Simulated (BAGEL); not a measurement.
# One shape, several levels: doublet GeH2BrF+

Wanted: a comparison of 4 runs (UHF/STO-3G, ROHF/6-31G*, UHF/6-31G*, ROHF/aug-cc-pVDZ) of doublet GeH2BrF+. 

The calculation is run with BAGEL 1.2.2.

## (1) The system as given

The species is GeH2BrF+ (5 atoms), meant as a doublet with charge +1. SMILES of the parent species: `[F][GeH2][Br]`. Geometry: relaxed at PBE0-D4/def2-TZVP. That shape belongs to the parent species and isn't relaxed for this state.

Bond lengths: F1–Ge2 1.731 Å, Ge2–Br3 2.286 Å, Ge2–H4 1.529 Å, Ge2–H5 1.529 Å. Angles: F1–Ge2–Br3 106.7°, F1–Ge2–H4 106.9°, F1–Ge2–H5 106.9°, Br3–Ge2–H4 109.4°, Br3–Ge2–H5 109.4°, H4–Ge2–H5 117.0°.

## (2) A single-point energy at UHF/STO-3G (density fitting with qzvpp-jkfit) (run 1)

calc.json

```json
{ "bagel" : [

{
  "title" : "molecule",
  "basis" : "sto-3g",
  "df_basis" : "qzvpp-jkfit",
  "angstrom" : "true",
  "geometry" : [
    { "atom" : "F", "xyz" : [      -1.404200,      -0.636400,       0.708300 ] },
    { "atom" : "Ge", "xyz" : [      -0.067600,       0.121600,      -0.088700 ] },
    { "atom" : "Br", "xyz" : [       1.786000,      -1.117800,       0.415200 ] },
    { "atom" : "H", "xyz" : [       0.076200,       1.519100,       0.514700 ] },
    { "atom" : "H", "xyz" : [      -0.340400,       0.039900,      -1.590900 ] }
  ]
},

{
  "title" : "uhf",
  "charge" : 1,
  "nopen" : 1
},

{
  "title" : "print",
  "file" : "orbitals.molden",
  "orbitals" : "true"
}

]}
```

Run with:

```bash
$ BAGEL_NUM_THREADS=1 BAGEL calc.json > calc.out
```

Log:

```text
* using 1 threads per process

  ===============================================================
  ===============================================================

  *** Geometry ***

  { "atom" : "F", "xyz" : [     -2.653553,     -1.202622,      1.338493 ] },
  { "atom" : "Ge", "xyz" : [     -0.127745,      0.229791,     -0.167619 ] },
  { "atom" : "Br", "xyz" : [      3.375051,     -2.112336,      0.784614 ] },
  { "atom" : "H", "xyz" : [      0.143997,      2.870683,      0.972642 ] },
  { "atom" : "H", "xyz" : [     -0.643263,      0.075400,     -3.006365 ] },

  Number of auxiliary basis functions:      645

  Since a DF basis is specified, we compute 2- and 3-index integrals:
    o Being stored without compression. Storage requirement is 0.010 GB

  Number of basis functions:       43
  Number of electrons      :       78

    * METHOD: MOLECULE                             0.33

  *** Open-shell HF ***

  === Nuclear Repulsion ===
   436.5286569406

      * DIIS with orbital gradients will be used.

  === UHF iteration (sto-3g) ===
      0      -4695.23173706          0.02195586           0.13
      1      -4695.35767200          0.00777093           0.13
      2      -4695.38177726          0.00421485           0.15
[... 13 lines of this table left out ...]
     16      -4695.39909554          0.00000001           0.20
    * SCF iteration converged.

    * S^2 (UHF) is 0.7521

    * Permanent dipole moment:
           (   -0.832986,    -0.250593,     0.340879) a.u.

    * METHOD: UHF                                  3.09

    * METHOD: PRINT                                0.00

  ===============================================================
```

Run time: 3.6 s. Hardware: 1 thread of Intel Xeon 6975P-C (Granite Rapids), shared host; peak memory 0.11 GiB.

## (3) A single-point energy at ROHF/6-31G(d) (density fitting with qzvpp-jkfit, spherical functions) (run 2)

hf.json

```json
{ "bagel": [

{
  "title": "molecule",
  "basis": "6-31gs.json",
  "df_basis": "qzvpp-jkfit",
  "angstrom": true,
  "geometry": [
    { "atom": "F", "xyz": [      -1.404200,      -0.636400,       0.708300 ] },
    { "atom": "Ge", "xyz": [      -0.067600,       0.121600,      -0.088700 ] },
    { "atom": "Br", "xyz": [       1.786000,      -1.117800,       0.415200 ] },
    { "atom": "H", "xyz": [       0.076200,       1.519100,       0.514700 ] },
    { "atom": "H", "xyz": [      -0.340400,       0.039900,      -1.590900 ] }
  ]
},

{ "title": "rohf", "charge": 1, "nopen": 1 },

{ "title": "print", "file": "orbitals.molden", "orbitals": true }

]}
```

The basis set 6-31G* is read from a file made from the Basis Set Exchange's data (not shown).

Run with:

```bash
$ BAGEL_NUM_THREADS=1 BAGEL hf.json > hf.out
```

Log:

```text
* using 1 threads per process

  ===============================================================
  ===============================================================

  *** Geometry ***

  { "atom" : "F", "xyz" : [     -2.653553,     -1.202622,      1.338493 ] },
  { "atom" : "Ge", "xyz" : [     -0.127745,      0.229791,     -0.167619 ] },
  { "atom" : "Br", "xyz" : [      3.375051,     -2.112336,      0.784614 ] },
  { "atom" : "H", "xyz" : [      0.143997,      2.870683,      0.972642 ] },
  { "atom" : "H", "xyz" : [     -0.643263,      0.075400,     -3.006365 ] },

  Number of auxiliary basis functions:      645

  Since a DF basis is specified, we compute 2- and 3-index integrals:
    o Being stored without compression. Storage requirement is 0.035 GB

  Number of basis functions:       82
  Number of electrons      :       78

    * METHOD: MOLECULE                             0.69

  *** Open-shell HF ***

  === Nuclear Repulsion ===
   436.5286569406

      * DIIS with orbital gradients will be used.

  === ROHF iteration (6-31gs.json) ===
      0      -4747.23542537          0.03350925           0.36
      1      -4747.35024706          0.02608424           0.25
      2      -4747.40913985          0.01818214           0.32
[... 14 lines of this table left out ...]
     17      -4747.46924499          0.00000001           0.42
    * SCF iteration converged.

    * S^2 (ROHF) is 0.7500

    * Permanent dipole moment:
           (   -1.364044,    -0.345860,     0.512911) a.u.

    * METHOD: ROHF                                 7.47

    * METHOD: PRINT                                0.01

  ===============================================================
```

Wall time 8.4 s (1 thread of Intel Xeon 6975P-C (Granite Rapids), shared host); peak memory 0.18 GiB.

## (4) A single-point energy at UHF/6-31G(d) (density fitting with qzvpp-jkfit, spherical functions) (run 3)

job.json

```json
{ "bagel" : [

{
  "title" : "molecule",
  "basis" : "6-31gs.json",
  "df_basis" : "qzvpp-jkfit",
  "angstrom" : true,
  "geometry" : [
    { "atom" : "F", "xyz" : [   -1.404200,   -0.636400,    0.708300 ] },
    { "atom" : "Ge", "xyz" : [   -0.067600,    0.121600,   -0.088700 ] },
    { "atom" : "Br", "xyz" : [    1.786000,   -1.117800,    0.415200 ] },
    { "atom" : "H", "xyz" : [    0.076200,    1.519100,    0.514700 ] },
    { "atom" : "H", "xyz" : [   -0.340400,    0.039900,   -1.590900 ] }
  ]
},
{ "title" : "uhf", "charge" : 1, "nopen" : 1 },
{ "title" : "print", "file" : "orbitals.molden", "orbitals" : true }

]}
```

The basis set 6-31G* is read from a file made from the Basis Set Exchange's data (not shown).

Run with:

```bash
$ BAGEL_NUM_THREADS=1 BAGEL job.json > job.out
```

Log:

```text
* using 1 threads per process

  ===============================================================
  ===============================================================

  *** Geometry ***

  { "atom" : "F", "xyz" : [     -2.653553,     -1.202622,      1.338493 ] },
  { "atom" : "Ge", "xyz" : [     -0.127745,      0.229791,     -0.167619 ] },
  { "atom" : "Br", "xyz" : [      3.375051,     -2.112336,      0.784614 ] },
  { "atom" : "H", "xyz" : [      0.143997,      2.870683,      0.972642 ] },
  { "atom" : "H", "xyz" : [     -0.643263,      0.075400,     -3.006365 ] },

  Number of auxiliary basis functions:      645

  Since a DF basis is specified, we compute 2- and 3-index integrals:
    o Being stored without compression. Storage requirement is 0.035 GB

  Number of basis functions:       82
  Number of electrons      :       78

    * METHOD: MOLECULE                             0.70

  *** Open-shell HF ***

  === Nuclear Repulsion ===
   436.5286569406

      * DIIS with orbital gradients will be used.

  === UHF iteration (6-31gs.json) ===
      0      -4747.23542537          0.03350925           0.44
      1      -4747.35678922          0.02597251           0.36
      2      -4747.41535467          0.01807372           0.27
[... 16 lines of this table left out ...]
     19      -4747.47326680          0.00000001           0.42
    * SCF iteration converged.

    * S^2 (UHF) is 0.7578

    * Permanent dipole moment:
           (   -1.363294,    -0.347330,     0.513795) a.u.

    * METHOD: UHF                                  8.07

    * METHOD: PRINT                                0.01

  ===============================================================
```

Run time: 9.3 s. Hardware: 1 thread of Intel Xeon 6975P-C (Granite Rapids), shared host; peak memory 0.18 GiB.

## (5) The energy at ROHF/aug-cc-pVDZ (density fitting with qzvpp-jkfit) (run 4)

calc.json

```json
{ "bagel": [

{
  "title": "molecule",
  "basis": "aug-cc-pvdz.json",
  "df_basis": "qzvpp-jkfit",
  "angstrom": true,
  "geometry": [
    { "atom": "F", "xyz": [   -1.404200,   -0.636400,    0.708300 ] },
    { "atom": "Ge", "xyz": [   -0.067600,    0.121600,   -0.088700 ] },
    { "atom": "Br", "xyz": [    1.786000,   -1.117800,    0.415200 ] },
    { "atom": "H", "xyz": [    0.076200,    1.519100,    0.514700 ] },
    { "atom": "H", "xyz": [   -0.340400,    0.039900,   -1.590900 ] }
  ]
},
{ "title": "rohf", "charge": 1, "nopen": 1 },
{ "title": "print", "file": "orbitals.molden", "orbitals": true }

]}
```

The basis set aug-cc-pVDZ is read from a file made from the Basis Set Exchange's data (not shown).

Run with:

```bash
$ BAGEL_NUM_THREADS=1 BAGEL calc.json > calc.out
```

Log:

```text
* using 1 threads per process

  ===============================================================
  ===============================================================

  *** Geometry ***

  { "atom" : "F", "xyz" : [     -2.653553,     -1.202622,      1.338493 ] },
  { "atom" : "Ge", "xyz" : [     -0.127745,      0.229791,     -0.167619 ] },
  { "atom" : "Br", "xyz" : [      3.375051,     -2.112336,      0.784614 ] },
  { "atom" : "H", "xyz" : [      0.143997,      2.870683,      0.972642 ] },
  { "atom" : "H", "xyz" : [     -0.643263,      0.075400,     -3.006365 ] },

  Number of auxiliary basis functions:      645

  Since a DF basis is specified, we compute 2- and 3-index integrals:
    o Being stored without compression. Storage requirement is 0.066 GB

  Number of basis functions:      113
  Number of electrons      :       78

    * METHOD: MOLECULE                             0.78

  *** Open-shell HF ***

  === Nuclear Repulsion ===
   436.5286569406

      * DIIS with orbital gradients will be used.

  === ROHF iteration (aug-cc-pvdz.json) ===
      0      -4747.71936901          0.03253845           0.65
      1      -4747.85437575          0.02615813           0.65
      2      -4747.93882812          0.01578365           0.62
[... 12 lines of this table left out ...]
     15      -4748.03433354          0.00000001           0.43
    * SCF iteration converged.

    * S^2 (ROHF) is 0.7500

    * Permanent dipole moment:
           (   -1.357090,    -0.333445,     0.502810) a.u.

    * METHOD: ROHF                                 9.77

    * METHOD: PRINT                                0.01

  ===============================================================
```

Wall time 11 s (1 thread of Intel Xeon 6975P-C (Granite Rapids), shared host); peak memory 0.24 GiB.

## (6) All runs side by side

| run | level | energy (Eh) | ⟨S²⟩ | wall time |
| --- | --- | --- | --- | --- |
| 1 | UHF/STO-3G (density fitting with qzvpp-jkfit) | -4695.399096 | 0.752 | 3.6 s |
| 2 | ROHF/6-31G* (density fitting with qzvpp-jkfit, spherical functions) | -4747.469245 | 0.750 | 8.4 s |
| 3 | UHF/6-31G* (density fitting with qzvpp-jkfit, spherical functions) | -4747.473267 | 0.758 | 9.3 s |
| 4 | ROHF/aug-cc-pVDZ (density fitting with qzvpp-jkfit) | -4748.034334 | 0.750 | 11 s |

## (7) Summary of results

| quantity | value |
| --- | --- |
| run 4: total energy | -4748.03433 Eh |
| run 4: ⟨S²⟩ | 0.750 |

What this shows: In run 1 the basis is minimal, so the values are rough. All runs together took 32 s, the longest 11 s.
